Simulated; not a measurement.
# Zn4S: a trial structure relaxed, part 2 of 2

Where does this trial cell of Zn4S go when cell and atoms are let free?

DFT PBE, scalar-relativistic, plane waves, PAW.

## 4. Relaxation on the finer mesh

The end of the coarse run is made exact in the group found at a tolerance of 0.06 Å and reduced to its primitive cell.

File input.yaml:

```yaml
crystal:
  lattice:
    - [4.7093523801, 0.0, 0.0]
    - [0.0, 4.7093523801, 0.0]
    - [0.0, 0.0, 4.7093523801]
  atoms:
    - { symbol: Zn, position: [0.5, 0.5, 0.5] }
    - { symbol: Zn, position: [0.0, 0.5, 0.5] }
    - { symbol: Zn, position: [0.5, 0.0, 0.5] }
    - { symbol: Zn, position: [0.5, 0.5, 0.0] }
    - { symbol: S, position: [0.0, 0.0, 0.0] }
basis:
  ecutwfc: 420
kpoints:
  mp_grid: { grid: [8, 8, 8] }
hamiltonian:
  xc: pbe
scf:
  occupations: { method: gaussian, width: 0.1 }
output:
  forces: true
  stress: true
  eigenvalues: true
  write_density: true
  write_potential: true
  elf: true
  volumetric_format: npy
relax:
  adjacent_minimum: "off"
  f_tol: 0.01
  max_steps: 80
  cell: { stress_tol: 0.05 }
```

Run with:

```bash
dft run input.yaml --threads 1 --pin off --max-ram 2560MiB --backend cpu --events-out ev --progress --plain --runs-dir out
```

Output:

```text
Warning: RAYON_NUM_THREADS=1 ignored (pool sized by the plan → 1); use --threads N
Engine: dft, x86_64-unknown-linux-gnu
Pseudopotentials: kind: paw
Pseudopotential: Zn, paw, valence charge 12, recommended cutoff 420 eV (normal), Zn.paw
Pseudopotential: S, paw, valence charge 6, recommended cutoff 420 eV (normal), S.paw
Functional definition: PBE
  parameter kappa = 0.804
  parameter beta = 0.06672455060314922
  exchange = pbe_x(kappa = kappa, mu = beta*pi^2/3)
  correlation = pbe_c(beta = beta)
Crystal: 5 atoms, lattice volume = 104.444 Å³
Basis set: ecut = 420 eV, 2007 PW (Γ), exchange–correlation on 64×64×64 points (8 copies of the dense FFT grid, shifted against one another)
Bands: 33, of which v1, the nominal top of the filled ones, is band 27 counted from 1 (26 counted from 0)
Symmetry: 48 space group operations
Space group: Pm-3m (ITA 221), of the structure as read, at distance tolerance 4.7e-5 Å
k-points: 35 of 512
Non-local potential: Zn, projectors of the file, l = 0: 2, l = 1: 2, l = 2: 3, l = 3: 1
Non-local potential: S, projectors of the file, l = 0: 2, l = 1: 2, l = 2: 2
PAW form: soft (Blöchl's): semilocal exchange-correlation on the pseudo side does not see the compensation charge
PAW one-centre angular grid: Zn, 590 points (default); XC on 64 Gauss nodes
PAW one-centre angular grid: S, 110 points (default); XC on 64 Gauss nodes
Initial density: superposition of atomic densities (neutral atoms: chi_scale 0, normalization atom), corrected by the library's trained network
Initial wavefunctions: pseudopotential atomic-orbital guess
Functional: x = pbe(κ = 0.804, μ = 0.2195149727645171), c = pbe(β = 0.06672455060314922)
SCF iter   1: F=—  HF=-14176.013219 eV  |F-HF|=—  |Δ(HF+E_count)|=         —  Δρ=4.30e-3  dr2=5.46e-2  ethr=1.77e-3  ⟨swp⟩=6.7  Hψ=5541  notcnv=0  defer=6
preconditioner: auto → Kerker (q_TF=auto, 2.444 Å⁻¹)  [metal: Δε(μ)=0.023 eV  Ē_g=9.656 eV  σ=0.100 eV  W_gap=0.13  n_scr=26 (ndim 8)  ℏωp=26.7 eV  f_vac=0.001  D(μ)=3.12/eV (n_scr^D=26)]
SCF iter   2: F=—  HF=-14176.006096 eV  |F-HF|=—  |Δ(HF+E_count)|=   7.12e-3  Δρ=1.91e-3  dr2=1.10e-2  ethr=1.01e-4  ⟨swp⟩=1.0  Hψ=1435  notcnv=0  defer=7
SCF iter   3: F=—  HF=-14176.004125 eV  |F-HF|=—  |Δ(HF+E_count)|=   1.97e-3  Δρ=1.30e-3  dr2=3.68e-3  ethr=2.04e-5  ⟨swp⟩=2.5  Hψ=1877  notcnv=0  defer=9
SCF iter   4: F=—  HF=-14176.003391 eV  |F-HF|=—  |Δ(HF+E_count)|=   7.34e-4  Δρ=8.04e-4  dr2=8.64e-4  ethr=6.81e-6  ⟨swp⟩=2.0  Hψ=1879  notcnv=0  defer=7
SCF iter   5: F=—  HF=-14176.003145 eV  |F-HF|=—  |Δ(HF+E_count)|=   2.46e-4  Δρ=2.46e-4  dr2=7.53e-5  ethr=1.60e-6  ⟨swp⟩=2.0  Hψ=1815  notcnv=0  defer=9
SCF iter   6: F=—  HF=-14176.003253 eV  |F-HF|=—  |Δ(HF+E_count)|=   1.09e-4  Δρ=1.35e-4  dr2=1.34e-5  ethr=1.39e-7  ⟨swp⟩=2.0  Hψ=2057  notcnv=0  defer=9
SCF iter   7: F=—  HF=-14176.003259 eV  |F-HF|=—  |Δ(HF+E_count)|=   5.74e-6  Δρ=1.08e-4  dr2=6.96e-6  ethr=2.48e-8  ⟨swp⟩=2.0  Hψ=2012  notcnv=0  defer=9
SCF iter   8: F=—  HF=-14176.003257 eV  |F-HF|=—  |Δ(HF+E_count)|=   2.06e-6  Δρ=4.38e-5  dr2=1.41e-6  ethr=1.29e-8  ⟨swp⟩=2.1  Hψ=1831  notcnv=0  defer=9
SCF iter   9: F=—  HF=-14176.003257 eV  |F-HF|=—  |Δ(HF+E_count)|=   1.27e-7  Δρ=1.33e-5  dr2=1.32e-7  ethr=2.61e-9  ⟨swp⟩=2.0  Hψ=2005  notcnv=0  defer=9
SCF iter  10: F=-14176.003257 eV  HF=-14176.003257 eV  |F-HF|=8.93e-10  |Δ(HF+E_count)|=   4.38e-8  Δρ=1.49e-6  dr2=2.21e-9  ethr=1.85e-10  ⟨swp⟩=12.3  Hψ=8707  notcnv=0
SCF 1 converged in 10 iterations: F = -14176.003257 eV  dr2 = 2.21e-9
relax step   1: F+E_penalty+E_count = -14176.00325713 eV  Δ(F+E_penalty+E_count) = +0.000e0 eV  max|allowed force component| = 3.821e-29 eV/Å  Δτ_max = 0.0000 Å  P = +0.251 GPa  Ω = 104.444 Å³  (10 SCF iters, dr2 threshold 1.00e-7 eV, accepted)
Crystal: 5 atoms, lattice volume = 104.740 Å³
Basis set: ecut = 420 eV, 2103 PW (Γ), exchange–correlation on 64×64×64 points (8 copies of the dense FFT grid, shifted against one another)
Initial density: handed on by an earlier stage of this run
Initial wavefunctions: those handed on with the density
iter 1 solved again at ethr=1.06e-7 eV; its pass at ethr=3.10e-3 eV (dr2=5.71e-5 eV) is discarded
SCF iter   1: F=—  HF=-14176.003415 eV  |F-HF|=—  |Δ(HF+E_count)|=         —  Δρ=1.96e-4  dr2=6.06e-5  ethr=1.06e-7  ⟨swp⟩=2.4  Hψ=5157  notcnv=0
preconditioner: auto → Kerker (q_TF=auto, 2.443 Å⁻¹)  [metal: Δε(μ)=0.011 eV  Ē_g=9.619 eV  σ=0.100 eV  W_gap=0.06  n_scr=26 (ndim 8)  ℏωp=26.7 eV  f_vac=0.001  D(μ)=2.97/eV (n_scr^D=18)]
SCF iter   2: F=—  HF=-14176.003494 eV  |F-HF|=—  |Δ(HF+E_count)|=   7.82e-5  Δρ=5.91e-5  dr2=1.08e-5  ethr=1.06e-7  ⟨swp⟩=2.0  Hψ=1408  notcnv=0
SCF iter   3: F=—  HF=-14176.003492 eV  |F-HF|=—  |Δ(HF+E_count)|=   2.06e-6  Δρ=5.63e-5  dr2=3.12e-6  ethr=1.99e-8  ⟨swp⟩=2.2  Hψ=1932  notcnv=0
SCF iter   4: F=—  HF=-14176.003491 eV  |F-HF|=—  |Δ(HF+E_count)|=   9.28e-7  Δρ=2.07e-5  dr2=9.64e-7  ethr=5.77e-9  ⟨swp⟩=2.0  Hψ=1741  notcnv=0
SCF iter   5: F=-14176.003490 eV  HF=-14176.003491 eV  |F-HF|=6.62e-8  |Δ(HF+E_count)|=   1.67e-7  Δρ=1.04e-5  dr2=1.38e-7  ethr=2.91e-10  ⟨swp⟩=6.7  Hψ=8095  notcnv=0
SCF 2 converged in 5 iterations: F = -14176.003490 eV  dr2 = 1.38e-7
relax step   2: F+E_penalty+E_count = -14176.00349047 eV  Δ(F+E_penalty+E_count) = -2.333e-4 eV  max|allowed force component| = 8.112e-30 eV/Å  Δτ_max = 0.0000 Å  P = +0.128 GPa  Ω = 104.740 Å³  energy of the carried Pulay correction = -1.162e-4 eV  (5 SCF iters, dr2 threshold 1.57e-7 eV, accepted)
Crystal: 5 atoms, lattice volume = 105.049 Å³
iter 1 solved again at ethr=1.15e-7 eV; its pass at ethr=3.10e-3 eV (dr2=6.22e-5 eV) is discarded
SCF iter   1: F=—  HF=-14176.003424 eV  |F-HF|=—  |Δ(HF+E_count)|=         —  Δρ=1.97e-4  dr2=6.55e-5  ethr=1.15e-7  ⟨swp⟩=2.3  Hψ=5167  notcnv=0
preconditioner: auto → Kerker (q_TF=auto, 2.442 Å⁻¹)  [metal: Δε(μ)=0.011 eV  Ē_g=9.609 eV  σ=0.100 eV  W_gap=0.06  n_scr=26 (ndim 8)  ℏωp=26.6 eV  f_vac=0.001  D(μ)=2.98/eV (n_scr^D=18)]
SCF iter   2: F=—  HF=-14176.003504 eV  |F-HF|=—  |Δ(HF+E_count)|=   7.97e-5  Δρ=6.23e-5  dr2=1.26e-5  ethr=1.15e-7  ⟨swp⟩=2.0  Hψ=1377  notcnv=0
SCF iter   3: F=—  HF=-14176.003495 eV  |F-HF|=—  |Δ(HF+E_count)|=   8.12e-6  Δρ=5.91e-5  dr2=3.63e-6  ethr=2.34e-8  ⟨swp⟩=2.1  Hψ=1881  notcnv=0
SCF iter   4: F=—  HF=-14176.003494 eV  |F-HF|=—  |Δ(HF+E_count)|=   1.05e-6  Δρ=2.29e-5  dr2=1.19e-6  ethr=6.73e-9  ⟨swp⟩=2.0  Hψ=1755  notcnv=0
SCF iter   5: F=—  HF=-14176.003494 eV  |F-HF|=—  |Δ(HF+E_count)|=   1.98e-7  Δρ=1.08e-5  dr2=1.46e-7  ethr=2.21e-9  ⟨swp⟩=2.0  Hψ=1786  notcnv=0
SCF iter   6: F=—  HF=-14176.003494 eV  |F-HF|=—  |Δ(HF+E_count)|=   1.19e-8  Δρ=7.60e-6  dr2=3.43e-8  ethr=7.57e-11  ⟨swp⟩=8.1  Hψ=7641  notcnv=0
SCF iter   7: F=-14176.003494 eV  HF=-14176.003494 eV  |F-HF|=4.73e-9  |Δ(HF+E_count)|=   1.55e-8  Δρ=2.65e-6  dr2=6.27e-9  ethr=6.35e-11  ⟨swp⟩=7.6  Hψ=7159  notcnv=0
SCF 3 converged in 7 iterations: F = -14176.003494 eV  dr2 = 6.27e-9
relax step   3: F+E_penalty+E_count = -14176.00349416 eV  Δ(F+E_penalty+E_count) = -3.686e-6 eV  max|allowed force component| = 7.031e-29 eV/Å  Δτ_max = 0.0000 Å  P = +0.002 GPa  Ω = 105.049 Å³  energy of the carried Pulay correction = -2.372e-4 eV  (7 SCF iters, dr2 threshold 4.09e-8 eV, accepted)
Initial wavefunctions: pseudopotential atomic-orbital guess (no wavefunctions were taken with the density)
iter 1 solved again at ethr=8.46e-7 eV; its pass at ethr=3.10e-3 eV (dr2=4.57e-4 eV) is discarded
SCF iter   1: F=—  HF=-14176.001775 eV  |F-HF|=—  |Δ(HF+E_count)|=         —  Δρ=3.48e-4  dr2=2.83e-6  ethr=8.46e-7  ⟨swp⟩=2.2  Hψ=8002  notcnv=0
preconditioner: auto → Kerker (q_TF=auto, 2.442 Å⁻¹)  [metal: Δε(μ)=0.011 eV  Ē_g=9.608 eV  σ=0.100 eV  W_gap=0.06  n_scr=26 (ndim 8)  ℏωp=26.6 eV  f_vac=0.001  D(μ)=2.98/eV (n_scr^D=18)]
SCF iter   2: F=—  HF=-14176.003287 eV  |F-HF|=—  |Δ(HF+E_count)|=   1.51e-3  Δρ=1.77e-4  dr2=8.51e-7  ethr=5.23e-9  ⟨swp⟩=2.0  Hψ=2062  notcnv=0
SCF iter   3: F=—  HF=-14176.003741 eV  |F-HF|=—  |Δ(HF+E_count)|=   4.54e-4  Δρ=2.37e-5  dr2=1.11e-7  ethr=1.58e-9  ⟨swp⟩=2.0  Hψ=2074  notcnv=0
SCF iter   4: F=—  HF=-14176.003748 eV  |F-HF|=—  |Δ(HF+E_count)|=   6.67e-6  Δρ=3.52e-6  dr2=1.01e-8  ethr=2.06e-10  ⟨swp⟩=2.0  Hψ=2055  notcnv=0
SCF iter   5: F=—  HF=-14176.003748 eV  |F-HF|=—  |Δ(HF+E_count)|=   1.09e-8  Δρ=1.23e-6  dr2=2.33e-9  ethr=1.87e-11  ⟨swp⟩=2.0  Hψ=1880  notcnv=0
SCF iter   6: F=—  HF=-14176.003748 eV  |F-HF|=—  |Δ(HF+E_count)|=   3.96e-9  Δρ=7.53e-7  dr2=7.95e-10  ethr=4.31e-12  ⟨swp⟩=2.0  Hψ=2074  notcnv=0
SCF iter   7: F=—  HF=-14176.003748 eV  |F-HF|=—  |Δ(HF+E_count)|=   1.03e-9  Δρ=6.01e-7  dr2=4.19e-10  ethr=1.47e-12  ⟨swp⟩=2.0  Hψ=2020  notcnv=0
SCF iter   8: F=—  HF=-14176.003748 eV  |F-HF|=—  |Δ(HF+E_count)|=  2.26e-10  Δρ=1.88e-7  dr2=5.17e-11  ethr=1.00e-12  ⟨swp⟩=2.0  Hψ=2053  notcnv=0
SCF iter   9: F=-14176.003748 eV  HF=-14176.003748 eV  |F-HF|=1.82e-12  |Δ(HF+E_count)|=  3.82e-11  Δρ=8.66e-8  dr2=1.49e-11  ethr=1.00e-12  ⟨swp⟩=5.7  Hψ=5514  notcnv=0
SCF 4 converged in 9 iterations: F = -14176.003748 eV  dr2 = 1.49e-11
relax step   4: F+E_penalty+E_count = -14176.00374752 eV  Δ(F+E_penalty+E_count) = -2.534e-4 eV  max|allowed force component| = 1.240e-28 eV/Å  Δτ_max = 0.0000 Å  P = +0.002 GPa  Ω = 105.049 Å³  stress off target by 1.98e-3 GPa  SCF on the basis re-selected at this cell (its energy is not comparable with the rows above)  (9 SCF iters)
basis re-selected at this cell: Δ(F+E_penalty+E_count) = -2.534e-4 eV, ΔP = +0.000 GPa vs the last step (what re-selecting the basis moved, of the pressure what is left beyond the Pulay correction that the steps carried, after the strain that the cell walked since its last selection, with what the two solves' SCF thresholds leave and, on support functions, any second-order correction that the steps lacked; it is no measure of the basis error at this ecutwfc). This SCF's stress stands 1.98e-3 GPa from its target on what of the cell is left free (relax.cell.stress_tol is 5.00e-2 GPa) and its largest allowed force component is 1.24e-28 eV/Å (relax.f_tol is 1.00e-2 eV/Å): within both
SCF converged after 9 iterations
Free energy (F): -14176.003748 eV
Harris-Foulkes:  -14176.003748 eV  (|F-HF|=1.82e-12)
Internal energy: -14175.988854 eV  (E = F + TS)
E sigma→0 (E₀):  -14175.996301 eV
Entropy (-TS):   -0.014894 eV (-2.979 meV/atom)
Fermi energy:    5.958227 eV
--- Per-component energies (eV) ---
  E_band       = -10.022295
  E_kinetic    = 623.969806
  E_local      = -8009.230961  (includes V_loc(G=0)·N_el)
  E_nonlocal   = 2474.082122
  E_hartree    = 3383.134772
  E_xc         = -642.718367
  E_vxc        = -290.400849  (∫ρ·V_xc dr)
  E_paw        = -7900.972345  (= ΣΔE_a)
  E_vpaw       = -1574.710512  (= ΣTr[D̂ρ^β])
  E_aug_tail   = -0.001496  (compensation charges beyond the density's cutoff)
  E_ewald      = -4104.252385
  E_smearing   = -0.014894  (= −TS)
  E_closure    = 0.000000  (closes the sum)
  Σ components = -14176.003748   (vs F -14176.003748, Δ=0.00e0)
--- Forces (eV/Å), atoms counted from 1 ---
  atom   1  Zn     0.00000000    -0.00000000     0.00000000
  atom   2  Zn     0.00000000    -0.00000000    -0.00000000
  atom   3  Zn     0.00000000     0.00000000     0.00000000
  atom   4  Zn    -0.00000000     0.00000000     0.00000000
  atom   5  S     -0.00000000     0.00000000    -0.00000000
  max |Σ_I F_I| component: 3.08e-29 eV/Å
--- Stress (GPa, compression-positive) ---
        0.001981      -0.000000      -0.000000
       -0.000000       0.001981      -0.000000
       -0.000000      -0.000000       0.001981
  P = ⅓ Tr σ = 0.0020 GPa (0.020 kbar)
--- Band table (eV; the first three rows and the last of 35) ---
  k-point 0: bands = ["-5.3658", "-2.4419", "-2.4419", "-2.3333", "-2.0171", "-2.0171", "-2.0171", "-0.7365", "-0.7365", "-0.6069", "-0.6069", "-0.6069", "-0.5405", "-0.5405", "-0.5405", "-0.5097", "-0.5097", "-0.5097", "-0.4882", "-0.1651", "-0.1651", "0.2423", "3.8683", "3.8683", "3.8683", "6.1965", "6.1965", "6.8114", "6.8114", "6.8114", "10.4396", "12.3544", "12.3544"]
  k-point 1: bands = ["-5.3403", "-2.4409", "-2.4196", "-2.2796", "-2.0158", "-1.9988", "-1.9988", "-0.7355", "-0.7266", "-0.6101", "-0.6101", "-0.6078", "-0.5679", "-0.5679", "-0.5405", "-0.5182", "-0.5182", "-0.5100", "-0.4947", "-0.2216", "-0.1656", "0.1975", "3.5314", "3.9634", "3.9634", "5.9757", "6.2572", "6.7497", "6.7497", "7.3092", "10.9047", "11.6580", "11.9455"]
  k-point 2: bands = ["-5.2767", "-2.4386", "-2.4186", "-2.0611", "-2.0128", "-1.9513", "-1.9513", "-0.7358", "-0.6998", "-0.6520", "-0.6520", "-0.6176", "-0.6176", "-0.6101", "-0.5404", "-0.5229", "-0.5229", "-0.5134", "-0.5105", "-0.3955", "-0.1668", "0.0807", "2.9544", "4.2240", "4.2240", "5.5403", "6.4242", "6.5480", "6.5480", "8.3752", "10.6300", "11.4753", "11.4753"]
  k-point 34: bands = ["-5.0361", "-1.8437", "-1.8437", "-1.7026", "-1.7026", "-1.7026", "-1.1675", "-1.1675", "-1.1675", "-0.7588", "-0.7588", "-0.7588", "-0.7461", "-0.7461", "-0.7461", "-0.6338", "-0.5600", "-0.5600", "-0.5226", "-0.5226", "-0.5226", "0.8488", "3.1169", "3.1169", "3.1169", "3.5332", "3.5332", "3.5332", "10.0915", "10.0915", "10.0915", "15.1159", "15.1159"]
--- Relaxed structure (3 steps of the walk, 3 accepted, 1 SCFs on fresh bases) ---
  F+E_penalty+E_count = -14176.00374752 eV   max|allowed force component| = 1.240e-28 eV/Å   (the final SCF, on the basis selected at the relaxed cell)
  cell:  # Å, volume = 105.0493 Å³
    - [4.718432694398466, 1.364200377274292e-34, 4.81482486096809e-35]
    - [1.364200377274292e-34, 4.718432694398466, -8.024708101613482e-36]
    - [3.209883240645393e-35, -8.024708101613482e-36, 4.718432694398466]
  atoms:
    - { symbol: Zn, position: [0.49999999999999994, 0.49999999999999994, 0.49999999999999994] }
    - { symbol: Zn, position: [3.1949887100544914e-37, 0.49999999999999994, 0.49999999999999994] }
    - { symbol: Zn, position: [0.49999999999999994, 1.9968679424512538e-38, 0.49999999999999994] }
    - { symbol: Zn, position: [0.49999999999999994, 0.49999999999999994, 1.863743411896532e-38] }
    - { symbol: S, position: [-1.1182460482240014e-36, -8.65309442319861e-38, -4.126860417502956e-38] }
```

Run time: 37 s. Hardware: 1 thread of Intel Xeon at 2.70GHz, shared host; peak memory 0.44 GiB.

Step by step:

| step | energy from step 1 (eV/cell) | largest force component (eV/Å) | pressure (GPa) | volume (Å³) |
| --- | --- | --- | --- | --- |
| 1 | 0.0000 | 0.0000 | 0.25 | 104.44 |
| 2 | -0.0002 | 0.0000 | 0.13 | 104.74 |
| 3 | -0.0002 | 0.0000 | 0.00 | 105.05 |
| 4 | -0.0005 | 0.0000 | 0.00 | 105.05 |

Step 1 is the start. Step 4 repeats the geometry before it on a plane-wave basis chosen anew for that cell, so its energy need not be comparable with the rows above.

|  | before | after | change |
| --- | --- | --- | --- |
| a (Å) | 4.709 | 4.718 | +0.2 % |
| b (Å) | 4.709 | 4.718 | +0.2 % |
| c (Å) | 4.709 | 4.718 | +0.2 % |
| volume (Å³/atom) | 20.89 | 21.01 | +0.6 % |
| shortest distance (Å) | 2.355 | 2.359 | +0.2 % |
| space group (0.01 Å) | Pm-3m | Pm-3m | same |

The run keeps the 48 symmetry operations of the start, so it could not have lowered the symmetry.

Density in a lattice plane of the grid's cell (edges 4.72 and 4.72 Å, at 0.000 of the third edge), which holds Zn and S.

Ten even steps from '0' (-0.01 e/Å³) to '9' (45.84 e/Å³):
```
000000000000000000000000
000000000000000000000000
000000000000000000000000
000000000000000000000000
000000000000000000000000
000000000000000000000000
000000000000000000000000
000000000001110000000000
000000000013531000000000
000000000026962000000000
000000000013531000000000
000000000001110000000000
000000000000000000000000
000000000000000000000000
000000000000000000000000
000000000000000000000000
000000000000000000000000
000000000000000000000000
000000000000000000000000
000000000000000000000000
```
Columns run along the first of these edges and rows up along the second, over one cell in 24 and 20 even steps from the bottom left corner. Atoms in the plane (fractional): Zn at (0.50, 0.50), S at (1.00, 1.00).

ELF in the same plane.

Ten even steps from '0' (0.00) to '9' (0.86):
```
126999863100000136899962
679999752100000125799997
999998631100000113689999
999986311111111111368999
888753111111111111135788
665321111122222111112356
322111112221112221111122
110001112110001121110001
000011122100000122111000
000011122000000022111000
000011122100000122111000
110001112110001121110001
322111112221112221111122
665321111122222111112356
888753111111111111135788
999986311111111111368999
999998631100000113689999
679999752100000125799997
126999863100000136899962
004999863100000136899940
```
Columns run along the first of these edges and rows up along the second, over one cell in 24 and 20 even steps from the bottom left corner. Atoms in the plane (fractional): Zn at (0.50, 0.50), S at (1.00, 1.00).

Both are smooth fields of the valence electrons: close to the nuclei they are not physical.

Maxima of ELF outside the ion cores: 0.86 in the shell around S, 0.8 Å from S.

## 5. Outcome

What follows sums up all 2 parts. Changes of volume or cell count from the first structure of part 1.

| quantity | value |
| --- | --- |
| symmetry at the end (tolerance 0.05 Å) | space group Pm-3m (No. 221) |
| conventional cell | a = 4.718 Å, b = 4.718 Å, c = 4.718 Å, α = 90.00°, β = 90.00°, γ = 90.00° |
| volume | 21.01 Å³/atom |
| energy over the elements | +0.44 eV/atom |
| gap on the mesh | none (metal) |

What this shows: The space group Pm-3m (No. 221) is kept, and the volume per atom grows by 36.8 % from the first guess. The formation energy is positive, so the separate elements lie lower. No finished test with a distortion of lower symmetry is shown, so the end may be a saddle point. Spin polarisation is off in the runs that give these values; a magnetic solution could lie lower.
